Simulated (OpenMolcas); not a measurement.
# Os²⁺ among point charges: CASSCF levels and susceptibility

How does a field of 6 point charges split the states of Os²⁺, and what χT follows?

Program: OpenMolcas 26.06. Level of theory: state-averaged CASSCF, spin-orbit coupling by RASSI with atomic mean-field integrals. These are calculated values, not measurements, unless marked.

1 further run of the same task is left out (it didn't finish).

## Step 1: The system

* Species: Os²⁺ (osmium, Z = 76, 74 electrons)
* Basis: ANO-RCC-VDZP [7s6p4d2f1g], 68 functions
* Scalar Hamiltonian: DKH2, point nucleus
* Inactive shells: 1s 2s 2p 3s 3p 3d 4s 4p 4d 4f 5s 5p
* Active space: 6 electrons in 5 orbitals (5d)
* Some configurations of this space: 5d⁶
* Orbitals: optimised for each spin and parity, averaged over all roots

The outer shells:

5d6
```
5d [↑↓][↑ ][↑ ][↑ ][↑ ]
```

The ion sits among 6 point charges of -1.7 e arranged as an octahedron (Oh), 1.75 Å from the ion. The active orbitals were held to one l.

The work runs as a chain of OpenMolcas steps in one folder; each step below is one input file. Labels, J, g values, rates, χT and fits are worked out afterwards by a script from the matrices that RASSI stores. The input lists half of the charges; inversion (Group=XYZ) makes the rest.

## Step 2: Basis and integrals

Contents of a.inp:

```
&GATEWAY
Coord
1

Os 0.0 0.0 0.0
Basis=ANO-RCC-VDZP
Group=XYZ
NoMove
AngMom=0.0 0.0 0.0
AMFI
XField
3 Angstrom 0
1.750000 0.000000 0.000000 -1.700000
0.000000 1.750000 0.000000 -1.700000
0.000000 0.000000 1.750000 -1.700000
&SEWARD
```

Run with:

```bash
$ OMP_NUM_THREADS=1 MOLCAS_MEM=1689 MOLCAS_PROJECT=a pymolcas a.inp > a.log
```

Log:

```text
Basis set label: OS.ANO-RCC...7S6P4D2F1G.

      Electronic valence basis set:
      ------------------
      Associated Effective Charge  76.000000 au
      Associated Actual Charge     76.000000 au
      Nuclear Model: Point charge

      Shell  nPrim  nBasis  Cartesian Spherical Contaminant
         s      24       7        X
         p      21       6        X
         d      15       4                 X
         f      11       2                 X
         g       4       1                 X
                  Relativistic Douglas-Kroll-Hess integrals:
                    - DKH order of Hamiltonian: 2
                    - DKH order of Properties : 0
                  Atomic mean-field integrals
```

## Step 3: CASSCF: quintets of even parity, 5 roots

Contents of a.inp:

```
&RASSCF
FileOrb=start.orb
Symmetry=1
Spin=5
nActEl=6 0 0
Inactive=15 19
Ras2=5 0
CIRoot=5 5 1
SDav=5
CIMx=300
Iter=120 100
PrWF=0.3
OrbListing=Nothing
MaxOrb=0
SupSym
1
20 4 5 6 7 8 10 11 12 13 14 16 17 18 19 20 23 24 25 26 27
0
>>> COPY $Project.JobIph JOB001
```

Run with:

```bash
$ OMP_NUM_THREADS=1 MOLCAS_MEM=1689 MOLCAS_PROJECT=a pymolcas a.inp > a.log
```

start.orb holds the contracted functions of the basis, ordered by shell, or the orbitals of the step before.

Log (excerpt; [...] marks lines left out):

```text
[...]
      Number of active orbitals                  5
[...]
      Spin quantum number                      2.0
[...]
      Active orbitals                            5   0
[...]
      Number of CSFs                             5
      Number of root(s) required                 5
[...]
      Convergence after  9 iterations
[...]
      Natural orbitals and occupation numbers for root  1
      sym 1:   1.000000   2.000000   1.000000   1.000000   1.000000
      Natural orbitals and occupation numbers for root  2
      sym 1:   1.000000   1.000000   1.000000   2.000000   1.000000
      Natural orbitals and occupation numbers for root  3
      sym 1:   2.000000   1.000000   1.000000   1.000000   1.000000
::    RASSCF root number  1 Total energy: -17243.12067754
::    RASSCF root number  2 Total energy: -17243.12067754
::    RASSCF root number  3 Total energy: -17243.12067754
::    RASSCF root number  4 Total energy: -17242.98701854
::    RASSCF root number  5 Total energy: -17242.98701854
```

## Step 4: CASSCF: triplets of even parity, 45 roots

Contents of a.inp:

```
&RASSCF
FileOrb=start.orb
Symmetry=1
Spin=3
nActEl=6 0 0
Inactive=15 19
Ras2=5 0
CIRoot=45 45 1
SDav=45
CIMx=300
Iter=120 100
PrWF=0.3
OrbListing=Nothing
MaxOrb=0
SupSym
1
20 4 5 6 7 8 10 11 12 13 14 16 17 18 19 20 23 24 25 26 27
0
>>> COPY $Project.JobIph JOB002
```

Log (excerpt; [...] marks lines left out):

```text
[...]
      Number of active orbitals                  5
[...]
      Spin quantum number                      1.0
[...]
      Active orbitals                            5   0
[...]
      Number of CSFs                            45
      Number of root(s) required                45
[...]
      Convergence after  7 iterations
[...]
      Natural orbitals and occupation numbers for root  1
      sym 1:   1.983633   1.954778   1.039718   0.979873   0.041997
      Natural orbitals and occupation numbers for root  2
      sym 1:   1.037544   1.956961   0.039764   1.983618   0.982113
      Natural orbitals and occupation numbers for root  3
      sym 1:   1.983544   1.979388   1.015121   1.005229   0.016718
::    RASSCF root number  1 Total energy: -17243.15449473
::    RASSCF root number  2 Total energy: -17243.15449473
::    RASSCF root number  3 Total energy: -17243.15449473
[...]
::    RASSCF root number 27 Total energy: -17242.91725743
::    RASSCF root number 28 Total energy: -17242.91725743
::    RASSCF root number 29 Total energy: -17242.91725743
::    RASSCF root number 30 Total energy: -17242.91444234
```

## Step 5: CASSCF: singlets of even parity, 50 roots

Contents of a.inp:

```
&RASSCF
FileOrb=start.orb
Symmetry=1
Spin=1
nActEl=6 0 0
Inactive=15 19
Ras2=5 0
CIRoot=50 50 1
SDav=50
CIMx=300
Iter=120 100
PrWF=0.3
OrbListing=Nothing
MaxOrb=0
SupSym
1
20 4 5 6 7 8 10 11 12 13 14 16 17 18 19 20 23 24 25 26 27
0
>>> COPY $Project.JobIph JOB003
```

Run with:

```bash
$ OMP_NUM_THREADS=1 MOLCAS_MEM=1689 MOLCAS_PROJECT=a pymolcas a.inp > a.log
```

Log (excerpt; [...] marks lines left out):

```text
[...]
      Number of active orbitals                  5
[...]
      Spin quantum number                      0.0
[...]
      Active orbitals                            5   0
[...]
      Number of CSFs                            50
      Number of root(s) required                50
[...]
      Convergence after  7 iterations
[...]
      Natural orbitals and occupation numbers for root  1
      sym 1:   1.988259   0.017612   1.988259   0.017612   1.988259
      Natural orbitals and occupation numbers for root  2
      sym 1:   1.992615   0.979827   1.971830   0.033337   1.022390
      Natural orbitals and occupation numbers for root  3
      sym 1:   1.992633   0.032355   1.021402   0.980814   1.972797
::    RASSCF root number  1 Total energy: -17243.22365738
::    RASSCF root number  2 Total energy: -17243.12545277
::    RASSCF root number  3 Total energy: -17243.12545277
[...]
::    RASSCF root number 27 Total energy: -17242.89653942
::    RASSCF root number 28 Total energy: -17242.87989334
::    RASSCF root number 29 Total energy: -17242.87666622
::    RASSCF root number 30 Total energy: -17242.87666622
```

## Step 6: State interaction with spin-orbit coupling

Contents of a.inp:

```
&RASSI
NrOfJobIphs=3 5 45 50
1 2 3 4 5
1 2 3 4 5 6 7 8 9 10 11 12 13 14 15 16 17 18 19 20 21 22 23 24 25 26 27
28 29 30 31 32 33 34 35 36 37 38 39 40 41 42 43 44 45
1 2 3 4 5 6 7 8 9 10 11 12 13 14 15 16 17 18 19 20 21 22 23 24 25 26 27
28 29 30 31 32 33 34 35 36 37 38 39 40 41 42 43 44 45 46 47 48 49 50
IphNames
JOB001
JOB002
JOB003
EJob
SpinOrbit
DIPRint=1.0
SOCoupling=1000.0
Subsets=2
Property=9
'ANGMOM' 1 'ANGMOM' 2 'ANGMOM' 3 'MLTPL  1' 1 'MLTPL  1' 2 'MLTPL  1' 3
'AMFI' 1 'AMFI' 2 'AMFI' 3
SOProperty=3
'ANGMOM' 1 'ANGMOM' 2 'ANGMOM' 3
```

Log (excerpt; [...] marks lines left out):

```text
SPIN-FREE ENERGIES:
  (Shifted by EMIN (a.u.) =     -17243.2236573805)
 SF State       Relative EMIN(au)   Rel lowest level(eV)    D:o, cm**(-1)      L_eff
    51             0.0000000000        0.0000000000              0.0000         4.5
     6             0.0691626528        1.8820116585          15179.4477         3.6
     7             0.0691626528        1.8820116585          15179.4477         3.6
     8             0.0691626528        1.8820116585          15179.4477         3.6
     9             0.0914811018        2.4893275957          20077.7811         3.8
    10             0.0914811018        2.4893275957          20077.7811         3.8
    11             0.0914811018        2.4893275957          20077.7811         3.8
    52             0.0982046132        2.6722836612          21553.4213         5.1
    53             0.0982046132        2.6722836612          21553.4213         5.1
    54             0.0982046132        2.6722836612          21553.4213         5.1
[...]
Eigenvalues of complex Hamiltonian:
   -----------------------------------
  (Shifted by EMIN (a.u.) =     -17243.2236573805)
 SO State       Relative EMIN(au)   Rel lowest level(eV)    D:o, cm**(-1)     J-value
     1            -0.0147118546        0.0000000000              0.0000         3.4
     2             0.0507474282        1.7812378278          14366.6520         2.9
     3             0.0507474282        1.7812378280          14366.6520         3.5
     4             0.0538662112        1.8661042370          15051.1457         2.3
     5             0.0538662112        1.8661042371          15051.1457         3.3
     6             0.0538662112        1.8661042372          15051.1457         3.3
     7             0.0564329261        1.9359481078          15614.4745         3.4
     8             0.0564329261        1.9359481078          15614.4745         3.3
     9             0.0564329261        1.9359481079          15614.4745         2.7
    10             0.0694081424        2.2890217305          18462.2053         3.0
    11             0.0759077903        2.4658861592          19888.7132         3.1
[...]
```

These steps took 17 s in all on 1 thread of Intel Xeon 6975P-C (Granite Rapids), shared host.

Spin-free states, with their symmetry labels:

| state | degeneracy | E (cm-1) | free-ion L (%) |
| --- | --- | --- | --- |
| 1A1 | 1 | 0 | G (54) |
| 3T1 | 3 | 15179 | H (42) |
| 3T2 | 3 | 20078 | G (38) |
| 1T1 | 3 | 21553 | I (57) |
| 5T2 | 3 | 22601 | D (100) |
| 1T2 | 3 | 31365 | D (34) |
| 3T1 | 3 | 38582 | H (68) |
| 3T2 | 3 | 39465 | H (53) |
| 3E | 2 | 40666 | G (51) |
| 3T1 | 3 | 42470 | G (46) |
| 3T2 | 3 | 45590 | D (53) |
| 1T2 | 3 | 46155 | I (69) |
| 1E | 2 | 46967 | G (74) |
| 1A1 | 1 | 47599 | I (51) |
| 3A2 | 1 | 51663 | F (100) |
| 5E | 2 | 51936 | D (100) |
| 1T1 | 3 | 52634 | G (42) |
| 1A2 | 1 | 53258 | F (62) |
| 1T2 | 3 | 53707 | D (38) |
| 3T1 | 3 | 59731 | F (50) |
| 1E | 2 | 60501 | D (51) |
| 1T2 | 3 | 66475 | G (45) |
| 3E | 2 | 66944 | H (72) |
| 3T1 | 3 | 67247 | G (31) |

With spin-orbit coupling:

```json
{"E (cm-1)": "0.0", "Degeneracy": "1", "Label": "A1", "2S+1": "1"}
{"E (cm-1)": "14367", "Degeneracy": "2", "Label": "E", "2S+1": "3"}
{"E (cm-1)": "15051", "Degeneracy": "3", "Label": "T2", "2S+1": "3"}
{"E (cm-1)": "15614", "Degeneracy": "3", "Label": "T1", "2S+1": "3"}
{"E (cm-1)": "18462", "Degeneracy": "1", "Label": "A1", "2S+1": "3"}
{"E (cm-1)": "19889", "Degeneracy": "3", "Label": "T1", "2S+1": "3"}
{"E (cm-1)": "21558", "Degeneracy": "2", "Label": "E", "2S+1": "3"}
{"E (cm-1)": "21620", "Degeneracy": "3", "Label": "T2", "2S+1": "5"}
{"E (cm-1)": "23938", "Degeneracy": "3", "Label": "T1", "2S+1": "1"}
{"E (cm-1)": "24300", "Degeneracy": "1", "Label": "A2", "2S+1": "3"}
{"E (cm-1)": "24954", "Degeneracy": "3", "Label": "T2", "2S+1": "3"}
{"E (cm-1)": "26293", "Degeneracy": "2", "Label": "E", "2S+1": "5"}
{"E (cm-1)": "26508", "Degeneracy": "3", "Label": "T1", "2S+1": "5"}
{"E (cm-1)": "27635", "Degeneracy": "3", "Label": "T2", "2S+1": "5"}
{"E (cm-1)": "28212", "Degeneracy": "3", "Label": "T1", "2S+1": "5"}
{"E (cm-1)": "28872", "Degeneracy": "1", "Label": "A1", "2S+1": "5"}
{"E (cm-1)": "32654", "Degeneracy": "3", "Label": "T2", "2S+1": "1"}
{"E (cm-1)": "39565", "Degeneracy": "2", "Label": "E", "2S+1": "3"}
{"E (cm-1)": "40210", "Degeneracy": "3", "Label": "T2", "2S+1": "3"}
{"E (cm-1)": "40724", "Degeneracy": "3", "Label": "T1", "2S+1": "3"}
{"E (cm-1)": "41538", "Degeneracy": "1", "Label": "A1", "2S+1": "3"}
{"E (cm-1)": "41618", "Degeneracy": "1", "Label": "A2", "2S+1": "3"}
{"E (cm-1)": "41923", "Degeneracy": "3", "Label": "T2", "2S+1": "3"}
{"E (cm-1)": "42720", "Degeneracy": "2", "Label": "E", "2S+1": "3"}
```

The table of states holds 24 of 43 computed; the rest, higher up, is left out.

Powder χT (cm³ K/mol): 0.00 at 2 K, 0.00 at 5 K, 0.00 at 10 K, 0.00 at 20 K, 0.01 at 50 K, 0.02 at 100 K, 0.03 at 150 K, 0.04 at 200 K, 0.05 at 250 K, 0.06 at 300 K.

## Step 7: Outcome

| quantity | value |
| --- | --- |
| method | CASSCF |
| spin-free ground state | 1A1, 1-fold in its orbital part |
| first state of the same spin within the active space | 1T1 at 21600 cm⁻¹ |
| lowest level | 1-fold A1 |
| next level | 14366.7 cm⁻¹ |
| χT at 300 K | 0.06 cm³ K/mol |
| effective moment at 300 K | 0.69 μB |

What this shows: The spin-free ground state (1A1) comes to 54 % from free-ion G terms and has less than the highest spin computed. The field of point charges can differ much from that of real complexes. With metal d orbitals alone active, the gaps between spin states are rough; where two lie within a few thousand cm-1, their order is open. This is an electrostatic model: the charges have no orbitals.
